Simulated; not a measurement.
CBrClFI, SMILES FC(Cl)(Br)I: vertical energies of changing the electron count, run with the Python package of the program (0.2.0).

Script `cbrclfi_ip.py`:
```python
# -*- coding: utf-8 -*-
"""Vertical ionisation energy and electron affinity of CBrClFI."""

import dft as az

config = {
    "basis_set": "def2-SVPD",
    "xc": "PBE",
}


def total_energy(molecule, charge=0, unpaired=0):
    calc = molecule.calculation().basis(gaussian=config["basis_set"]).functional(config["xc"])
    if charge:
        calc = calc.charge(charge)
    if unpaired:
        calc = calc.spin("collinear", total=unpaired)
    report = calc.run(threads=1, backend="cpu").report
    if report["published_state_doubts"]:
        print("  doubts:", report["published_state_doubts"])
    return report["free_energy_ev"]


def main():
    molecule = (
        az.Crystal.molecule()
        .atom("F", (1.3321, -0.615, -0.4186))
        .atom("C", (0.0794, -0.0918, -0.0147))
        .atom("Cl", (-0.4206, -0.9057, 1.4672))
        .atom("Br", (-1.1803, -0.4109, -1.3871))
        .atom("I", (0.2392, 1.9497, 0.3119))
    )

    # total-energy differences at one geometry
    parent = total_energy(molecule, 0, 0)
    cation = total_energy(molecule, 1, 1)
    print(f"E(N)   = {parent:.5f} eV")
    print(f"E(N-1) = {cation:.5f} eV  (1 unpaired)")
    print(f"vertical ionisation energy {cation - parent:.3f} eV")
    anion = total_energy(molecule, -1, 1)
    print(f"E(N+1) = {anion:.5f} eV  (1 unpaired)")
    print(f"vertical electron affinity {parent - anion:.3f} eV" + ("" if anion < parent else " (unbound in this basis)"))
    print(f"fundamental gap IP - EA = {cation + anion - 2 * parent:.3f} eV")


if __name__ == "__main__":
    main()
```

What does it cost to change the electron count at this fixed geometry?

At this unrelaxed geometry removing an electron costs 9.59 eV and adding one releases 0.63 eV.

What the script printed:

```console
$ python cbrclfi_ip.py
E(N)   = -94388.44191 eV
E(N-1) = -94378.85018 eV  (1 unpaired)
vertical ionisation energy 9.592 eV
E(N+1) = -94389.07063 eV  (1 unpaired)
vertical electron affinity 0.629 eV
fundamental gap IP - EA = 8.963 eV
```

Reading the output:
- Total energies depend on the basis set; only differences at equal settings carry meaning.
- The geometry is a force-field or estimated start, not a minimum of this method, and the basis set is short of its limit. All parts are taken at fixed geometry, without zero-point energy. At an unrelaxed start these energies can be a whole eV from those at the minimum, and a small affinity can change sign.
- def2 sets replace the cores of elements past krypton by effective core potentials.
- Finished in 48 s on 1 thread of Arm Neoverse V2, on a shared host, peak memory 0.39 GiB.
